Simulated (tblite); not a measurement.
**One shape, several levels: C2H5AlBCl (SMILES C[B]1[CH2][Al]1[Cl])**

Aim: a comparison of 3 runs (GFN2-xTB, GFN1-xTB, IPEA1-xTB) of C2H5AlBCl. 

The results are computed with tblite 0.8.0.

4 further runs of the same task are left out: 1 that didn't finish, 3 set aside as unsound or not needed.

### 1 Starting point

C2H5AlBCl has 10 atoms, charge 0, and is taken as a singlet. SMILES: `C[B]1[CH2][Al]1[Cl]`. The coordinates come from a PBE0-D4/def2-TZVP relaxation.

Bond lengths: C1–B2 1.554 Å, B2–C3 1.463 Å, B2–Al4 1.978 Å, Al4–Cl5 2.100 Å, C1–H6 1.095 Å, C1–H7 1.093 Å, C1–H8 1.093 Å, C3–H9 1.106 Å, C3–H10 1.093 Å. Some angles: C1–B2–C3 135.9°, C1–B2–Al4 148.6°, C3–B2–Al4 75.4°, B2–Al4–Cl5 159.8°, B2–C1–H6 111.2°, B2–C1–H7 111.5°, B2–C1–H8 111.6°, B2–C3–H9 130.6°, B2–C3–H10 122.7°, H6–C1–H7 107.8°.

### 2 A calculation of the kind “dissociation” at GFN2-xTB (run 1)

The input, molecule.xyz:

```xyz
10
start geometry
C     -1.197100    -1.237100     0.389900
B     -0.236500    -0.085000    -0.015900
C      1.181700     0.219000     0.178600
Al     0.031900     1.645500    -0.936300
Cl     0.999900     3.359600    -1.666700
H     -0.669500    -2.011400     0.956900
H     -2.021700    -0.872700     1.008500
H     -1.647900    -1.712000    -0.485700
H      1.785100     1.084500    -0.154400
H      1.857300    -0.441400     0.728000
```

The input, xtb_job.py:

```python
"""GFN2-xTB bond snapping energies"""
import json
import numpy as np
from tblite.interface import Calculator
from tblite.interface import symbols_to_numbers

symbols = list(map(str, np.loadtxt("molecule.xyz", skiprows=2, usecols=0, dtype=str, ndmin=1)))
numbers = np.array(symbols_to_numbers(symbols))
positions = np.loadtxt("molecule.xyz", skiprows=2, usecols=(1, 2, 3), ndmin=2) / 0.52917721

def run(atoms, charge, uhf):
    xtb = Calculator("GFN2-xTB", numbers[atoms], positions[atoms], charge=charge, uhf=uhf)
    xtb.set("verbosity", 0)
    xtb.add("spin-polarization", 1.0)
    return xtb.singlepoint()

sp = run(list(range(len(numbers))), 0, 0)
a, b = [0, 1, 2, 3, 4, 6, 7, 8, 9], [5]  # atoms on either side of the bond
channels = [[0, 1, 0, 1], [1, 0, -1, 0]]  # charge and unpaired electrons of a, then of b
print(f"whole molecule: E = {sp.get('energy'):.8f} Eh")
print("fragment a:", " ".join(symbols[i] for i in a), "  fragment b:", " ".join(symbols[i] for i in b))
de = []
for qa, na, qb, nb in channels:
    ea, eb = run(a, qa, na).get("energy"), run(b, qb, nb).get("energy")
    de.append(float(ea + eb - sp.get("energy")))
    print(f"a({qa:+d}, {na}) + b({qb:+d}, {nb}): E(a) = {ea:.6f}, E(b) = {eb:.6f} Eh, snapping energy {de[-1] * 2625.4996:.3f} kJ/mol")
out = {k: np.asarray(sp.get(k)).tolist() for k in ("energy", "gradient", "charges", "dipole", "orbital-energies", "orbital-occupations")}
out.update(symbols=symbols, positions=(positions * 0.529177210903).tolist(), snap=de)
json.dump(out, open("results.json", "w"))
```

On the command line:

```
$ python xtb_job.py
```

Standard output:

```text
whole molecule: E = -13.65167574 Eh
fragment a: C B C Al Cl H H H H   fragment b: H
a(+0, 1) + b(+0, 1): E(a) = -13.064262, E(b) = -0.429295 Eh, snapping energy 415.139 kJ/mol
a(+1, 0) + b(-1, 0): E(a) = -12.636773, E(b) = -0.610747 Eh, snapping energy 1061.111 kJ/mol
```

Run time: 0.91 s. Hardware: 1 thread of Intel Xeon at 2.50GHz (Skylake/Cascade Lake), shared host.

### 3 A calculation of the kind “dissociation” at GFN1-xTB (GBSA dmso) (run 2)

The input, job.py:

```python
import json
import numpy as np
from tblite.interface import Calculator

symbols = ["C", "B", "C", "Al", "Cl", "H", "H", "H", "H", "H"]
numbers = np.array([6, 5, 6, 13, 17, 1, 1, 1, 1, 1])
positions = np.array([  # bohr
    [-2.262191, -2.337780, 0.736804],
    [-0.446920, -0.160627, -0.030047],
    [2.233089, 0.413850, 0.337505],
    [0.060282, 3.109544, -1.769351],
    [1.889537, 6.348724, -3.149607],
    [-1.265172, -3.800995, 1.808279],
    [-3.820459, -1.649164, 1.905789],
    [-3.114080, -3.235211, -0.917840],
    [3.373350, 2.049408, -0.291774],
    [3.509788, -0.834125, 1.375721],
])

def run(atoms, charge, uhf):
    tb = Calculator("GFN1-xTB", numbers[atoms], positions[atoms], charge=charge, uhf=uhf)
    tb.set("verbosity", 0)
    tb.add("gbsa-solvation", "dmso")
    return tb.singlepoint()

sp = run(list(range(len(numbers))), 0, 0)
a, b = [0, 1, 2, 3, 4, 6, 7, 8, 9], [5]  # atoms on either side of the bond
channels = [[0, 1, 0, 1], [1, 0, -1, 0]]  # charge and unpaired electrons of a, then of b
print(f"whole molecule: E = {sp.get('energy'):.8f} Eh")
print("fragment a:", " ".join(symbols[i] for i in a), "  fragment b:", " ".join(symbols[i] for i in b))
de = []
for qa, na, qb, nb in channels:
    ea, eb = run(a, qa, na).get("energy"), run(b, qb, nb).get("energy")
    de.append(float(ea + eb - sp.get("energy")))
    print(f"a({qa:+d}, {na}) + b({qb:+d}, {nb}): E(a) = {ea:.6f}, E(b) = {eb:.6f} Eh, snapping energy {de[-1] * 27.211386:.3f} eV")
out = {k: np.asarray(sp.get(k)).tolist() for k in ("energy", "gradient", "charges", "dipole", "orbital-energies", "orbital-occupations")}
out.update(symbols=symbols, positions=(positions * 0.529177210903).tolist(), snap=de)
json.dump(out, open("results.json", "w"))
```

On the command line:

```
$ python job.py
```

Standard output:

```text
whole molecule: E = -13.92106536 Eh
fragment a: C B C Al Cl H H H H   fragment b: H
a(+0, 1) + b(+0, 1): E(a) = -13.293966, E(b) = -0.398462 Eh, snapping energy 6.222 eV
a(+1, 0) + b(-1, 0): E(a) = -12.888364, E(b) = -0.740420 Eh, snapping energy 7.953 eV
```

Run time: 0.61 s. Hardware: 1 thread of Intel Xeon at 2.50GHz (Skylake/Cascade Lake), shared host.

### 4 A calculation of the kind “dissociation” at IPEA1-xTB (GBSA cs2) (run 3)

The input, start.xyz:

```xyz
10

C     -1.197100    -1.237100     0.389900
B     -0.236500    -0.085000    -0.015900
C      1.181700     0.219000     0.178600
Al     0.031900     1.645500    -0.936300
Cl     0.999900     3.359600    -1.666700
H     -0.669500    -2.011400     0.956900
H     -2.021700    -0.872700     1.008500
H     -1.647900    -1.712000    -0.485700
H      1.785100     1.084500    -0.154400
H      1.857300    -0.441400     0.728000
```

The input, script.py:

```python
import json
import numpy as np
from tblite.interface import Calculator
from tblite.interface import symbols_to_numbers

symbols = list(map(str, np.loadtxt("start.xyz", skiprows=2, usecols=0, dtype=str, ndmin=1)))
numbers = np.array(symbols_to_numbers(symbols))
positions = np.loadtxt("start.xyz", skiprows=2, usecols=(1, 2, 3), ndmin=2) / 0.5291772

def run(atoms, charge, uhf):
    xtb = Calculator("IPEA1-xTB", numbers[atoms], positions[atoms], charge=charge, uhf=uhf)
    xtb.set("verbosity", 0)
    xtb.add("spin-polarization", 1.0)
    xtb.add("gbsa-solvation", "cs2")
    return xtb.singlepoint()

result = run(list(range(len(numbers))), 0, 0)
a, b = [0, 1, 2, 3, 4, 5, 6, 7, 9], [8]  # atoms on either side of the bond
channels = [[0, 1, 0, 1], [1, 0, -1, 0]]  # charge and unpaired electrons of a, then of b
print(f"whole molecule: E = {result.get('energy'):.8f} Eh")
print("fragment a:", " ".join(symbols[i] for i in a), "  fragment b:", " ".join(symbols[i] for i in b))
de = []
for qa, na, qb, nb in channels:
    ea, eb = run(a, qa, na).get("energy"), run(b, qb, nb).get("energy")
    de.append(float(ea + eb - result.get("energy")))
    print(f"a({qa:+d}, {na}) + b({qb:+d}, {nb}): E(a) = {ea:.6f}, E(b) = {eb:.6f} Eh, snapping energy {de[-1] * 627.5095:.3f} kcal/mol")
out = {k: np.asarray(result.get(k)).tolist() for k in ("energy", "gradient", "charges", "dipole", "orbital-energies", "orbital-occupations")}
out.update(symbols=symbols, positions=(positions * 0.529177210903).tolist(), snap=de)
json.dump(out, open("results.json", "w"))
```

On the command line:

```
$ python script.py
```

Standard output:

```text
whole molecule: E = -14.91848217 Eh
fragment a: C B C Al Cl H H H H   fragment b: H
a(+0, 1) + b(+0, 1): E(a) = -14.258251, E(b) = -0.419442 Eh, snapping energy 151.098 kcal/mol
a(+1, 0) + b(-1, 0): E(a) = -13.836575, E(b) = -0.744939 Eh, snapping energy 211.450 kcal/mol
```

Wall time 0.46 s (1 thread of Intel Xeon at 2.50GHz (Skylake/Cascade Lake), shared host).

### 5 Overview of the runs

| run | level | spin polarization | energy (Eh) | dipole moment (D) | HOMO energy (eV) | LUMO energy (eV) | wall time |
| --- | --- | --- | --- | --- | --- | --- | --- |
| 1 | GFN2-xTB | 1 | -13.651676 | 0.88 | -9.22 | -6.41 | 0.91 s |
| 2 | GFN1-xTB (GBSA dmso) | – | -13.921065 | 3.31 | -10.93 | -6.95 | 0.61 s |
| 3 | IPEA1-xTB (GBSA cs2) | 1 | -14.918482 | 2.33 | -11.20 | -6.65 | 0.46 s |

### 6 Summary of results

| quantity | value |
| --- | --- |
| run 3: total energy | -14.91848 Eh |
| run 3: dipole moment | 2.33 D |
| run 3: HOMO energy | -11.20 eV |
| run 3: LUMO energy | -6.65 eV |
| run 3: HOMO–LUMO gap | 4.55 eV |
| run 3: largest force on an atom | 2.359 eV/Å |

What this shows: The dipole moment (its size) runs from 0.88 D (GFN2-xTB) to 3.31 D (GFN1-xTB). The two ends differ in method and solvent. The HOMO–LUMO gap runs from 2.81 eV (GFN2-xTB) to 4.55 eV (IPEA1-xTB). Force-field and semi-empirical energies have zeros of their own, so their totals don't compare. All runs together took 2 s, the longest 0.91 s.
